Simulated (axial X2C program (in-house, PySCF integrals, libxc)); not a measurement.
# All-electron X2C curves of SnCl⁻

Aim: find the lowest determinant of SnCl⁻, scan the bond at several levels and fit the constants, once spin-free and once with spin–orbit coupling.

The runs use an in-house X2C program for linear molecules on PySCF integrals; all-electron X2C, Sn dyall-av3z, Cl dyall-av3z.

All values are calculated.

### 1 Input

The input, task.json:

```json
{"zs": [50, 17], "q": -1, "bas": ["dyall-av3z", "dyall-av3z"], "levels": ["PBE0", "HF", "TPSSh", "B3LYP"], "cc": false, "r0": 2.39, "npts": 10, "nst": 2, "ntry": 6, "opt": {"maxit": 5}}
```

Keys: zs atomic numbers; q charge; bas basis sets; levels methods (HF also brings MP2); cc coupled cluster on or off; r0 starting distance in Å; npts points asked for on the curve; nst determinants followed; ntry starts of the search; maxit SCF iteration limit on the curve.

Started as:

```bash
> python so2c.py task.json out
```

Spin-free means the one-electron spin-free X2C Hamiltonian; two-component (2c) means X2C with spin–orbit coupling and atomic mean-field two-electron Coulomb and Gaunt terms. Basis: Sn dyall-av3z contracted to [12s13p10d2f], Cl dyall-av3z contracted to [9s8p3d2f]; Gaussian nuclei, density fitting. Masses: Sn 119.902 u, Cl 34.969 u.

Notation: σ, π±, δ± give the projection m of an orbital's angular momentum (0, ±1, ±2), α and β its spin, Λ and M_S the sums; ω is the projection of a spinor's total angular momentum and Ω the sum. Logs are in hartree.

The results follow Hamiltonian by Hamiltonian and level by level.

### 2 Search for the lowest determinant

PBE0 moves the distance from 2.390 Å to 2.556 Å and compares determinants there.

Spin-free determinants:

| ΔE (eV) | state | open shells |
| --- | --- | --- |
| 0.00 | M_S = 1, Λ = 0 | beyond closed shells: π+α, π-α |
| 0.64 | M_S = 0, Λ = 2 | beyond closed shells: π+α, π+β |
| 0.64 | M_S = 0, Λ = 0 | beyond closed shells: π+β, π-α |
| 1.50 | M_S = 1, Λ = 1 | beyond closed shells: σα, π+α |
| 1.64 | M_S = 0, Λ = 1 | beyond closed shells: σα, π+β |
| 2.35 | M_S = 1, Λ = 2 | beyond closed shells: 2 × π+α |
| 3.86 | M_S = 1, Λ = 3 | beyond closed shells: π+α, δ+α |

Two-component determinants:

```
ΔE (eV)  state                  open shells
   0.00  Ω = 1  unpaired: ω = -1/2, ω = 3/2
   0.41  Ω = 0                 closed shell
   0.64  Ω = 2   unpaired: ω = 1/2, ω = 3/2
   0.88  Ω = 0                 closed shell
   1.50  Ω = 1        unpaired: 2 × ω = 1/2
   2.52  Ω = 3        unpaired: 2 × ω = 3/2
   3.81  Ω = 2  unpaired: ω = -1/2, ω = 5/2
```

### 3 PBE0, spin-free

State followed: M_S = 1, Λ = 0 (beyond closed shells: π+α, π-α). The scan is laid around 2.556 Å, a first estimate of the minimum, and this SCF restarts from the orbitals of the search.

Output at 2.556 Å:

```text
spin-free X2C-1e  PBE0
basis functions 177  fitting functions 906  grid points 5083
iter        total energy     max residual
   1      -6637.848143007     2.60e-05
   2      -6637.848143006     3.21e-05
   3      -6637.848143038     3.77e-06
   4      -6637.848143039     1.64e-06
converged
one-electron -9494.87908049  Coulomb 2875.87252060  exact exchange -47.95481979  xc functional -146.86510032  nuclear repulsion 175.97833696
```

Along the bond, energies from the lowest point:

| R (Å) | E (eV) | μ (D) | HOMO (eV) | LUMO (eV) | iterations |
| --- | --- | --- | --- | --- | --- |
| 2.224 | not converged | n/a | n/a | n/a | 10 |
| 2.326 | not converged | n/a | n/a | n/a | 10 |
| 2.403 | not converged | n/a | n/a | n/a | 10 |
| 2.479 | not converged | n/a | n/a | n/a | 10 |
| 2.556 | 0.0000 | -2.09 | 0.11 | 2.56 | 4 |
| 2.646 | not converged | n/a | n/a | n/a | 10 |
| 2.735 | not converged | n/a | n/a | n/a | 10 |
| 2.850 | not converged | n/a | n/a | n/a | 10 |
| 2.990 | not converged | n/a | n/a | n/a | 10 |
| 3.195 | not converged | n/a | n/a | n/a | 10 |

Dipoles are positive if Cl is the positive end and refer to the centre of mass.

No constants are quoted: only 1 points converged.

### 4 HF, spin-free

The SCF at the reference distance of 2.556 Å:

```text
spin-free X2C-1e  HF
basis functions 177  fitting functions 906  grid points 5083
iter        total energy     max residual
   1      -6634.847502101     1.99e-01
   2      -6634.872911556     5.16e-03
   3      -6634.874462790     2.74e-03
   4      -6634.874870241     1.62e-03
   5      -6634.875013667     1.02e-03
NOT converged
one-electron -9493.84668725  Coulomb 2874.91588410  exact exchange -191.92254749  xc functional 0.00000000  nuclear repulsion 175.97833696
```

No constants are quoted: only 0 points converged.

### 5 TPSSh, spin-free

Output at 2.556 Å:

```text
spin-free X2C-1e  TPSSh
basis functions 177  fitting functions 906  grid points 5083
iter        total energy     max residual
   1      -6638.102170544     1.36e-01
   2      -6638.103131386     3.77e-03
   3      -6638.103174038     2.53e-03
   4      -6638.103225458     1.45e-04
   5      -6638.103226925     6.37e-05
NOT converged
one-electron -9494.34008423  Coulomb 2875.31488544  exact exchange -19.17980175  xc functional -175.87656334  nuclear repulsion 175.97833696
```

No constants are quoted: only 0 points converged.

### 6 B3LYP, spin-free

The SCF at the reference distance of 2.556 Å:

```text
spin-free X2C-1e  B3LYP
basis functions 177  fitting functions 906  grid points 5083
iter        total energy     max residual
   1      -6638.431706441     6.10e-02
   2      -6638.433578892     2.01e-03
   3      -6638.433664623     7.40e-04
   4      -6638.433690698     3.40e-04
   5      -6638.433698206     1.36e-04
NOT converged
one-electron -9494.78308142  Coulomb 2875.76453060  exact exchange -38.35886833  xc functional -157.03461602  nuclear repulsion 175.97833696
```

No constants are quoted: only 0 points converged.

### 7 A higher determinant, spin-free

State: M_S = 0, Λ = 2 (beyond closed shells: π+α, π+β).

Output at the reference distance:

```text
spin-free X2C-1e  PBE0
basis functions 177  fitting functions 906  grid points 5083
iter        total energy     max residual
   1      -6637.824473186     1.23e-05
   2      -6637.824473180     2.05e-05
   3      -6637.824473199     7.13e-07
   4      -6637.824473199     3.80e-07
converged
one-electron -9494.22258826  Coulomb 2875.19737649  exact exchange -47.94170682  xc functional -146.83589157  nuclear repulsion 175.97833696
```

| R (Å) | E above the lowest PBE0 point (eV) |
| --- | --- |
| 2.224 | n/a |
| 2.326 | n/a |
| 2.403 | n/a |
| 2.479 | n/a |
| 2.556 | 0.644 |
| 2.646 | n/a |
| 2.735 | n/a |
| 2.850 | n/a |
| 2.990 | n/a |

No constants are quoted: only 1 points converged.

### 8 PBE0, 2c

State followed: Ω = 1 (unpaired: ω = -1/2, ω = 3/2). The scan is laid around 2.556 Å, a first estimate of the minimum, and this SCF restarts from the orbitals of the search.

The SCF at the reference distance of 2.556 Å:

```text
two-component X2C + atomic mean field  PBE0
basis functions 177  fitting functions 906  grid points 5083
iter        total energy     max residual
   1      -6635.174308025     1.42e-05
   2      -6635.174308037     1.56e-05
   3      -6635.174308044     3.25e-06
   4      -6635.174308045     1.36e-06
converged
one-electron -9487.23337780  Coulomb 2874.39074911  exact exchange -47.92811948  xc functional -146.78709332  nuclear repulsion 175.97833696  atomic mean-field constant -3.59480352
```

Along the bond, energies from the lowest point:

| R (Å) | E (eV) | μ (D) | HOMO (eV) | LUMO (eV) | iterations |
| --- | --- | --- | --- | --- | --- |
| 2.224 | not converged | n/a | n/a | n/a | 10 |
| 2.326 | not converged | n/a | n/a | n/a | 10 |
| 2.403 | not converged | n/a | n/a | n/a | 10 |
| 2.479 | not converged | n/a | n/a | n/a | 10 |
| 2.556 | 0.0000 | -2.09 | 0.24 | 2.55 | 4 |
| 2.646 | not converged | n/a | n/a | n/a | 10 |
| 2.735 | not converged | n/a | n/a | n/a | 10 |
| 2.850 | not converged | n/a | n/a | n/a | 10 |
| 2.990 | not converged | n/a | n/a | n/a | 10 |
| 3.195 | not converged | n/a | n/a | n/a | 10 |

Dipoles are positive if Cl is the positive end and refer to the centre of mass.

No constants are quoted: only 1 points converged.

### 9 HF, 2c

The SCF at the reference distance of 2.556 Å:

```text
two-component X2C + atomic mean field  HF
basis functions 177  fitting functions 906  grid points 5083
iter        total energy     max residual
   1      -6632.171573166     2.20e-01
   2      -6632.196999060     5.12e-03
   3      -6632.198556273     2.72e-03
   4      -6632.198966099     1.61e-03
   5      -6632.199110494     1.02e-03
NOT converged
one-electron -9486.19922492  Coulomb 2873.43228042  exact exchange -191.81569944  xc functional 0.00000000  nuclear repulsion 175.97833696  atomic mean-field constant -3.59480352
```

No constants are quoted: only 0 points converged.

### 10 TPSSh, 2c

The SCF at the reference distance of 2.556 Å:

```text
two-component X2C + atomic mean field  TPSSh
basis functions 177  fitting functions 906  grid points 5083
iter        total energy     max residual
   1      -6635.425993920     1.36e-01
   2      -6635.426962519     3.80e-03
   3      -6635.427005819     2.54e-03
   4      -6635.427057698     1.45e-04
   5      -6635.427059347     6.35e-05
NOT converged
one-electron -9486.69319568  Coulomb 2873.83193930  exact exchange -19.16912329  xc functional -175.78021312  nuclear repulsion 175.97833696  atomic mean-field constant -3.59480352
```

No constants are quoted: only 0 points converged.

### 11 B3LYP, 2c

The SCF at the reference distance of 2.556 Å:

```text
two-component X2C + atomic mean field  B3LYP
basis functions 177  fitting functions 906  grid points 5083
iter        total energy     max residual
   1      -6635.758198547     6.11e-02
   2      -6635.760072660     2.06e-03
   3      -6635.760159867     7.39e-04
   4      -6635.760186877     3.77e-04
   5      -6635.760195016     1.67e-04
NOT converged
one-electron -9487.13840995  Coulomb 2874.28382170  exact exchange -38.33751328  xc functional -156.95162692  nuclear repulsion 175.97833696  atomic mean-field constant -3.59480352
```

No constants are quoted: only 0 points converged.

### 12 A higher determinant, 2c

State: Ω = 0 (closed shell).

Output at the reference distance:

```text
two-component X2C + atomic mean field  PBE0
basis functions 177  fitting functions 906  grid points 5083
iter        total energy     max residual
   1      -6635.159424204     5.75e-06
   2      -6635.159424206     7.90e-06
   3      -6635.159424208     1.11e-06
converged
one-electron -9486.99447182  Coulomb 2874.13308075  exact exchange -47.91713580  xc functional -146.76443078  nuclear repulsion 175.97833696  atomic mean-field constant -3.59480352
```

| R (Å) | E above the lowest PBE0 point (eV) |
| --- | --- |
| 2.224 | n/a |
| 2.326 | n/a |
| 2.403 | n/a |
| 2.479 | n/a |
| 2.556 | 0.405 |
| 2.646 | n/a |
| 2.735 | n/a |
| 2.850 | n/a |
| 2.990 | n/a |

No constants are quoted: only 1 points converged.

The whole job took 2.6 min on 1 thread, shared host.

### 13 Constants

No curve gave constants.

**Reading.** One setting of the input is poor: too few iterations allowed (5 iterations an attempt). 
